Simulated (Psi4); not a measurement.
# C2H7NSi (SMILES C=C[SiH2]N): HF/6-31G(d) (spherical functions, sweep point 4)

What is the energy change on altering one bond length of C2H7NSi at HF/6-31G* (spherical functions, sweep point 4)? 

The calculation is run with Psi4 1.11.

**1. Starting point**

C2H7NSi has 11 atoms, charge 0, and is taken as a singlet. SMILES: `C=C[SiH2]N`. The shape is that of a PBE0-D4/def2-TZVP optimisation. This is one conformer, not always the lowest.

Bond lengths: C1–C2 1.330 Å, C2–Si3 1.865 Å, Si3–N4 1.715 Å, C1–H5 1.087 Å, C1–H6 1.087 Å, C2–H7 1.091 Å, Si3–H8 1.488 Å, Si3–H9 1.488 Å, N4–H10 1.006 Å, N4–H11 1.006 Å. Some angles: C1–C2–Si3 123.1°, C2–Si3–N4 114.9°, C1–C2–H7 118.1°, Si3–C2–H7 118.8°, C2–C1–H5 122.6°, C2–C1–H6 121.2°, C2–Si3–H8 108.4°, C2–Si3–H9 108.4°, N4–Si3–H8 107.9°, N4–Si3–H9 108.0°.

**2. The energy at HF/6-31G(d) (spherical functions, sweep point 4)**

The input, c2h7nsi.in:

```
memory 1.6 GB

molecule mol {
  C     -0.676100     1.337000    -0.945000
  C      0.089300     1.208600     0.135100
  Si     0.596500    -0.444500     0.832600
  N      0.002900    -1.803700    -0.028600
  H     -0.967100     2.304600    -1.344700
  H     -1.046800     0.465600    -1.479100
  H      0.433000     2.116700     0.631600
  H      0.099500    -0.536600     2.232600
  H      2.083200    -0.516700     0.836000
  H      0.404900    -2.086000    -0.906300
  H     -0.953800    -2.102100     0.056300
  units angstrom
  symmetry c1
}

set {
  basis    6-31G*
  puream   true
  scf_type pk
}

energy_value = energy('hf')
```

Started as:

```console
$ psi4 -i c2h7nsi.in -o c2h7nsi.out -n 1
```

c2h7nsi.out:

```text
[...]
  Running in c1 symmetry.
[...]
  Nuclear repulsion =  159.293227869650366
[...]
  Multiplicity = 1
[...]
  Nalpha       = 20
  Nbeta        = 20
[...]
    Number of basis functions: 74
[...]
   @RHF iter   1:  -423.04523057311167   -8.68532e-01   6.27453e-03 DIIS/ADIIS
[...]
   @RHF iter   8:  -423.17098892603627   -2.04201e-08   6.73585e-07 DIIS
[...]
    Orbital Energies [Eh]
    ---------------------
    Doubly Occupied:
       1A    -68.760512     2A    -15.531319     3A    -11.231520
       4A    -11.208634     5A     -6.118969     6A     -4.225308
       7A     -4.225106     8A     -4.224178     9A     -1.131508
      10A     -1.026846    11A     -0.787684    12A     -0.697878
      13A     -0.657241    14A     -0.620966    15A     -0.572602
      16A     -0.521462    17A     -0.472273    18A     -0.460259
      19A     -0.390811    20A     -0.368199
[...]
  @RHF Final Energy:  -423.17098892603627
   => Energetics <=
    Nuclear Repulsion Energy =            159.2932278696503658
    One-Electron Energy =                -898.4619206177450224
    Two-Electron Energy =                 315.9977038220583268
    Total Energy =                       -423.1709889260362729
[...]
 Multipole Moments:
 ------------------------------------------------------------------------------------
     Multipole            Electronic (a.u.)      Nuclear  (a.u.)        Total (a.u.)
 ------------------------------------------------------------------------------------
 L = 1.  Multiply by 2.5417464519 to convert [e a0] to [Debye]
 Dipole X            :          0.4412005           -0.8151362           -0.3739357
 Dipole Y            :         -0.3392375            0.3393272            0.0000897
 Dipole Z            :          0.6174542           -1.1465533           -0.5290991
 Magnitude           :                                                    0.6478995
[...]
```

It took 2.1 s on 1 thread of Intel Xeon 6975P-C (Granite Rapids), shared host; peak memory 0.25 GiB.

**3. The distorted shape, same level**

The input, c2h7nsi.in:

```
memory 1600 mb

molecule molecule1 {
  0 1
  C     -0.484756     1.396681    -0.961980
  C      0.280644     1.268281     0.118120
  Si     0.787844    -0.384819     0.815620
  N      0.194244    -1.744019    -0.045580
  H     -0.775756     2.364281    -1.361680
  H     -0.855456     0.525281    -1.496080
  H      0.624344     2.176381     0.614620
  H      0.290844    -0.476919     2.215620
  H      2.274544    -0.457019     0.819020
  H      0.596244    -2.026319    -0.923280
  H     -0.953800    -2.102100     0.056300
  units angstrom
  symmetry c1
}

set reference rhf
set puream true
set scf_type pk

energy('scf/6-31G*')
```

Started as:

```console
$ psi4 -i c2h7nsi.in -o c2h7nsi.out -n 1
```

c2h7nsi.out:

```text
[...]
  Running in c1 symmetry.
[...]
  Nuclear repulsion =  158.382919191674944
[...]
  Multiplicity = 1
[...]
  Nalpha       = 20
  Nbeta        = 20
[...]
    Number of basis functions: 74
[...]
   @RHF iter   1:  -423.01269489053658   -9.73387e-01   6.26104e-03 DIIS/ADIIS
[...]
   @RHF iter   9:  -423.14360962450604   -1.12011e-08   3.35305e-07 DIIS
[...]
    Orbital Energies [Eh]
    ---------------------
    Doubly Occupied:
       1A    -68.760908     2A    -15.550090     3A    -11.230903
       4A    -11.208054     5A     -6.119149     6A     -4.225497
       7A     -4.225268     8A     -4.224362     9A     -1.105485
      10A     -1.025726    11A     -0.786413    12A     -0.693891
      13A     -0.622620    14A     -0.613967    15A     -0.566714
      16A     -0.516701    17A     -0.469547    18A     -0.459288
      19A     -0.389175    20A     -0.367675
[...]
  @RHF Final Energy:  -423.14360962450604
   => Energetics <=
    Nuclear Repulsion Energy =            158.3829191916749437
    One-Electron Energy =                -896.7301835170347886
    Two-Electron Energy =                 315.2036547008538605
    Total Energy =                       -423.1436096245060412
[...]
 Multipole Moments:
 ------------------------------------------------------------------------------------
     Multipole            Electronic (a.u.)      Nuclear  (a.u.)        Total (a.u.)
 ------------------------------------------------------------------------------------
 L = 1.  Multiply by 2.5417464519 to convert [e a0] to [Debye]
 Dipole X            :          0.5737237           -0.9771384           -0.4034148
 Dipole Y            :         -0.2990493            0.2887981           -0.0102513
 Dipole Z            :          0.6049071           -1.1321771           -0.5272701
 Magnitude           :                                                    0.6639746
[...]
```

It took 2.2 s on 1 thread of Intel Xeon 6975P-C (Granite Rapids), shared host; peak memory 0.25 GiB.

**4. Summary of results**

At HF/6-31G* (spherical functions, sweep point 4):

| quantity | value |
| --- | --- |
| first shape: total energy | -423.17099 Eh |
| first shape: dipole moment | 1.65 D |
| first shape: HOMO energy | -10.02 eV |
| first shape: LUMO energy | 4.27 eV |
| first shape: HOMO–LUMO gap | 14.29 eV |
| distorted shape: total energy | -423.14361 Eh |
| distorted shape: dipole moment | 1.69 D |
| distorted shape: HOMO energy | -10.00 eV |
| distorted shape: LUMO energy | 4.19 eV |
| distorted shape: HOMO–LUMO gap | 14.20 eV |
| energy change with the N4–H11 bond stretched from 1.006 to 1.207 Å | 0.745 eV |

**Reading.** With the N4–H11 bond stretched from 1.006 to 1.207 Å the energy rises by 0.75 eV (71.9 kJ/mol). The first shape isn't relaxed at this level, so the change isn't measured from a minimum.
